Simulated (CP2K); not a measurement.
# PBE0/TZV2P-MOLOPT-PBE0-GTH (core potential) run of WCl4O (SMILES O=[W](Cl)(Cl)(Cl)Cl)

What is the energy change on altering one bond length of WCl4O at PBE0/TZV2P-MOLOPT-PBE0-GTH (core potential)? 

The calculation is run with CP2K 2026.2.

2 further runs of the same task are left out: 1 that didn't finish, 1 set aside as unsound or not needed.

## Step 1: Starting point

The species is WCl4O (6 atoms), meant as a singlet with charge 0. SMILES: `O=[W](Cl)(Cl)(Cl)Cl`. The shape is that of a PBE0-D4/def2-TZVP optimisation.

Bond lengths: O1–W2 1.668 Å, W2–Cl3 2.287 Å, W2–Cl4 2.287 Å, W2–Cl5 2.287 Å, W2–Cl6 2.287 Å. Angles: O1–W2–Cl3 104.0°, O1–W2–Cl4 103.9°, O1–W2–Cl5 103.9°, O1–W2–Cl6 103.9°, Cl3–W2–Cl4 152.1°, Cl3–W2–Cl5 86.7°, Cl3–W2–Cl6 86.7°, Cl4–W2–Cl5 86.7°, Cl4–W2–Cl6 86.7°, Cl5–W2–Cl6 152.1°.

## Step 2: A single-point energy at PBE0/TZV2P-MOLOPT-PBE0-GTH (core potential)

gas.inp

```
&GLOBAL
   PROJECT gas
   RUN_TYPE ENERGY
   PRINT_LEVEL MEDIUM
&END GLOBAL

&FORCE_EVAL
   METHOD QUICKSTEP
   &DFT
      BASIS_SET_FILE_NAME BASIS_MOLOPT_UZH
      BASIS_SET_FILE_NAME BASIS_ADMM_UZH
      POTENTIAL_FILE_NAME POTENTIAL_UZH
      CHARGE 0
      MULTIPLICITY 1
      &QS
         METHOD GPW
         EPS_DEFAULT 1.0E-10
      &END QS
      &MGRID
         CUTOFF 400
         REL_CUTOFF 50
         NGRIDS 4
      &END MGRID
      &POISSON
         PERIODIC NONE
         POISSON_SOLVER MULTIPOLE
      &END POISSON
      &SCF
         SCF_GUESS ATOMIC
         EPS_SCF 1.0E-06
         MAX_SCF 50
         &OT ON
            MINIMIZER DIIS
            PRECONDITIONER FULL_ALL
         &END OT
         &OUTER_SCF
            EPS_SCF 1.0E-06
            MAX_SCF 5
         &END OUTER_SCF
      &END SCF
      &XC
         &XC_FUNCTIONAL
            &PBE
               SCALE_X 0.75
               SCALE_C 1.0
            &END PBE
         &END XC_FUNCTIONAL
         &HF
            FRACTION 0.25
            &SCREENING
               EPS_SCHWARZ 1.0E-09
               SCREEN_ON_INITIAL_P F
            &END SCREENING
            &INTERACTION_POTENTIAL
               POTENTIAL_TYPE COULOMB
            &END INTERACTION_POTENTIAL
            &MEMORY
               MAX_MEMORY 1050
            &END MEMORY
         &END HF
      &END XC
      &AUXILIARY_DENSITY_MATRIX_METHOD
         ADMM_TYPE ADMMS
         EXCH_CORRECTION_FUNC PBEX
      &END AUXILIARY_DENSITY_MATRIX_METHOD
      &PRINT
         &MOMENTS
            PERIODIC F
            REFERENCE COM
            MAX_MOMENT 1
         &END MOMENTS
         &MO_CUBES
            NLUMO 1
            NHOMO -1
            WRITE_CUBE F
         &END MO_CUBES
         &HIRSHFELD OFF
         &END HIRSHFELD
      &END PRINT
   &END DFT
   &SUBSYS
      &CELL
         ABC [angstrom] 10.8 9.4 10.8
         PERIODIC NONE
      &END CELL
      &COORD
         O     -0.010050    -1.747150     0.186510
         W     -0.000510    -0.089070     0.009510
         Cl     1.915280     0.567920     1.072290
         Cl    -1.910010     0.350500    -1.170330
         Cl     1.129180     0.249450    -1.950250
         Cl    -1.123900     0.668360     1.852270
      &END COORD
      &TOPOLOGY
         &CENTER_COORDINATES
         &END CENTER_COORDINATES
      &END TOPOLOGY
      &KIND O
         BASIS_SET ORB TZV2P-MOLOPT-PBE0-GTH-q6
         BASIS_SET AUX_FIT admm-tzp-q6
         POTENTIAL GTH-PBE0-q6
      &END KIND
      &KIND W
         BASIS_SET ORB TZV2P-MOLOPT-PBE0-GTH-q14
         BASIS_SET AUX_FIT admm-tzp-q14
         POTENTIAL GTH-PBE0-q14
      &END KIND
      &KIND Cl
         BASIS_SET ORB TZV2P-MOLOPT-PBE0-GTH-q7
         BASIS_SET AUX_FIT admm-tzp-q7
         POTENTIAL GTH-PBE0-q7
      &END KIND
   &END SUBSYS
&END FORCE_EVAL
```

Command:

```console
$ OMP_NUM_THREADS=1 cp2k.psmp gas.inp > gas.out
```

The log of the run:

```text
CP2K| version string:                                       CP2K version 2026.2
[...]
 GLOBAL| Method name                                                        CP2K
[...]
 GLOBAL| Run type                                                         ENERGY
[...]
 DFT| Spin restricted Kohn-Sham (RKS) calculation                            RKS
 DFT| Multiplicity                                                             1
[...]
 DFT| Charge                                                                   0
[...]
 FUNCTIONAL| PBE:
 QS| Method:                                                                 GPW
[...]
 QS| Density cutoff [a.u.]:                                                200.0
[...]
 QS| Relative density cutoff [a.u.]:                                        25.0
[...]
                             - Atoms:                                          6
[...]
                             - Spherical basis functions:                    187
[...]
 Number of electrons:                                                         48
[...]
     1 OT DIIS     0.15E+00    5.2     0.08716492      -140.5492184554 -1.41E+02
[...]
    46 OT DIIS     0.15E+00    2.7     0.00000087      -144.2613590069 -9.98E-10
  *** SCF run converged in    46 steps ***
[...]
  Overlap energy of the core charge distribution:               0.00000298013552
  Self energy of the core charge distribution:               -277.42749113921928
  Core Hamiltonian energy:                                     64.32148887560368
  Hartree energy:                                              91.49324217292821
  Exchange-correlation energy:                                -17.48056282227814
  Hartree-Fock Exchange energy:                                -5.16803907403113
  Total energy:                                              -144.26135900686114
[...]
                     Mulliken Population Analysis
 #  Atom  Element  Kind  Atomic population                           Net charge
       1     O        1          6.295249                             -0.295249
       2     W        2         12.549167                              1.450833
       3     Cl       3          7.289050                             -0.289050
       4     Cl       3          7.288744                             -0.288744
       5     Cl       3          7.288589                             -0.288589
       6     Cl       3          7.289202                             -0.289202
 # Total charge                             48.000000                  0.000000
[...]
  Dipole moment [Debye]
    X=  0.3604573E-02 Y=  0.5646549E+00 Z= -0.6727142E-01  Total=      0.5686595
[...]
 HOMO - LUMO gap [eV] :    3.993205
 ENERGY| Total FORCE_EVAL ( QS ) energy [hartree]           -144.261359006861142
[...]
```

Run time: 2.2 min. Hardware: 1 thread of Arm Neoverse V2, shared host; peak memory 1.1 GiB.

## Step 3: The distorted shape

job.inp

```
&GLOBAL
  PROJECT_NAME job
  RUN_TYPE ENERGY
  PRINT_LEVEL MEDIUM
&END GLOBAL
&FORCE_EVAL
  METHOD QUICKSTEP
  &DFT
    BASIS_SET_FILE_NAME BASIS_MOLOPT_UZH
    BASIS_SET_FILE_NAME BASIS_ADMM_UZH
    POTENTIAL_FILE_NAME POTENTIAL_UZH
    &QS
      METHOD GPW
      EPS_DEFAULT 1.0E-10
    &END QS
    &MGRID
      CUTOFF 400
      REL_CUTOFF 50
      NGRIDS 4
    &END MGRID
    &POISSON
      PERIODIC NONE
      POISSON_SOLVER MULTIPOLE
    &END POISSON
    &SCF
      SCF_GUESS ATOMIC
      EPS_SCF 1.0E-06
      MAX_SCF 40
      &OT
        MINIMIZER CG
        PRECONDITIONER FULL_ALL
      &END OT
      &OUTER_SCF
        EPS_SCF 1.0E-06
        MAX_SCF 8
      &END OUTER_SCF
    &END SCF
    &XC
      &XC_FUNCTIONAL
        &PBE
          SCALE_X 0.75
          SCALE_C 1.0
        &END PBE
      &END XC_FUNCTIONAL
      &HF
        FRACTION 0.25
        &SCREENING
          EPS_SCHWARZ 1.0E-09
        &END SCREENING
        &MEMORY
          MAX_MEMORY 1050
        &END MEMORY
      &END HF
    &END XC
    &AUXILIARY_DENSITY_MATRIX_METHOD
      ADMM_TYPE ADMMS
      EXCH_CORRECTION_FUNC PBEX
    &END AUXILIARY_DENSITY_MATRIX_METHOD
    &PRINT
      &MOMENTS
        PERIODIC F
        REFERENCE COM
        MAX_MOMENT 1
      &END MOMENTS
      &MO_CUBES
        NLUMO 1
        NHOMO -1
        WRITE_CUBE F
      &END MO_CUBES
      &HIRSHFELD OFF
      &END HIRSHFELD
    &END PRINT
  &END DFT
  &SUBSYS
    &CELL
      ABC 10.8 9.7 10.8
      PERIODIC NONE
    &END CELL
    &COORD
      O     -0.011481    -1.995905     0.213065
      W     -0.000510    -0.089070     0.009510
      Cl     1.915280     0.567920     1.072290
      Cl    -1.910010     0.350500    -1.170330
      Cl     1.129180     0.249450    -1.950250
      Cl    -1.123900     0.668360     1.852270
    &END COORD
    &TOPOLOGY
      &CENTER_COORDINATES
      &END CENTER_COORDINATES
    &END TOPOLOGY
    &KIND O
      BASIS_SET ORB TZV2P-MOLOPT-PBE0-GTH-q6
      BASIS_SET AUX_FIT admm-tzp-q6
      POTENTIAL GTH-PBE0-q6
    &END KIND
    &KIND W
      BASIS_SET ORB TZV2P-MOLOPT-PBE0-GTH-q14
      BASIS_SET AUX_FIT admm-tzp-q14
      POTENTIAL GTH-PBE0-q14
    &END KIND
    &KIND Cl
      BASIS_SET ORB TZV2P-MOLOPT-PBE0-GTH-q7
      BASIS_SET AUX_FIT admm-tzp-q7
      POTENTIAL GTH-PBE0-q7
    &END KIND
  &END SUBSYS
&END FORCE_EVAL
```

Command:

```console
$ OMP_NUM_THREADS=1 cp2k.psmp job.inp > job.out
```

The log of the run:

```text
CP2K| version string:                                       CP2K version 2026.2
[...]
 GLOBAL| Method name                                                        CP2K
[...]
 GLOBAL| Run type                                                         ENERGY
[...]
 DFT| Spin restricted Kohn-Sham (RKS) calculation                            RKS
 DFT| Multiplicity                                                             1
[...]
 DFT| Charge                                                                   0
[...]
 FUNCTIONAL| PBE:
 QS| Method:                                                                 GPW
[...]
 QS| Density cutoff [a.u.]:                                                200.0
[...]
 QS| Relative density cutoff [a.u.]:                                        25.0
[...]
                             - Atoms:                                          6
[...]
                             - Spherical basis functions:                    187
[...]
 Number of electrons:                                                         48
[...]
     1 OT CG       0.15E+00    5.2     0.08195321      -140.8056946873 -1.41E+02
[...]
     3 OT CG       0.97E-01    2.8     0.00000062      -144.2081730074 -2.65E-10
  *** SCF run converged in     3 steps ***
[...]
  Overlap energy of the core charge distribution:               0.00000004257692
  Self energy of the core charge distribution:               -277.42749113921928
  Core Hamiltonian energy:                                     63.81415282671244
  Hartree energy:                                              91.89707218389532
  Exchange-correlation energy:                                -17.37019152696313
  Hartree-Fock Exchange energy:                                -5.12171539440123
  Total energy:                                              -144.20817300739898
[...]
                     Mulliken Population Analysis
 #  Atom  Element  Kind  Atomic population                           Net charge
       1     O        1          6.439579                             -0.439579
       2     W        2         12.501301                              1.498699
       3     Cl       3          7.264916                             -0.264916
       4     Cl       3          7.264652                             -0.264652
       5     Cl       3          7.264469                             -0.264469
       6     Cl       3          7.265083                             -0.265083
 # Total charge                             48.000000                 -0.000000
[...]
  Dipole moment [Debye]
    X=  0.1075902E-01 Y=  0.1833113E+01 Z= -0.2021948E+00  Total=      1.8442621
[...]
 HOMO - LUMO gap [eV] :    4.009664
 ENERGY| Total FORCE_EVAL ( QS ) energy [hartree]           -144.208173007398983
[...]
```

It took 3.3 min on 1 thread of Arm Neoverse V2, shared host; peak memory 1.1 GiB.

## Step 4: Summary of results

Level: PBE0/TZV2P-MOLOPT-PBE0-GTH (core potential).

```
                                                         quantity          value
                                        first shape: total energy  -144.26136 Eh
                                       first shape: dipole moment         0.57 D
                                         first shape: HOMO energy       -8.94 eV
                                         first shape: LUMO energy       -4.95 eV
                                       first shape: HOMO–LUMO gap        3.99 eV
                                    distorted shape: total energy  -144.20817 Eh
                                   distorted shape: dipole moment         1.84 D
                                     distorted shape: HOMO energy       -9.14 eV
                                     distorted shape: LUMO energy       -5.13 eV
                                   distorted shape: HOMO–LUMO gap        4.01 eV
energy change with the O1–W2 bond stretched from 1.668 to 1.918 Å       1.447 eV
```

What this shows: With the O1–W2 bond stretched from 1.668 to 1.918 Å the energy rises by 1.45 eV (140 kJ/mol).
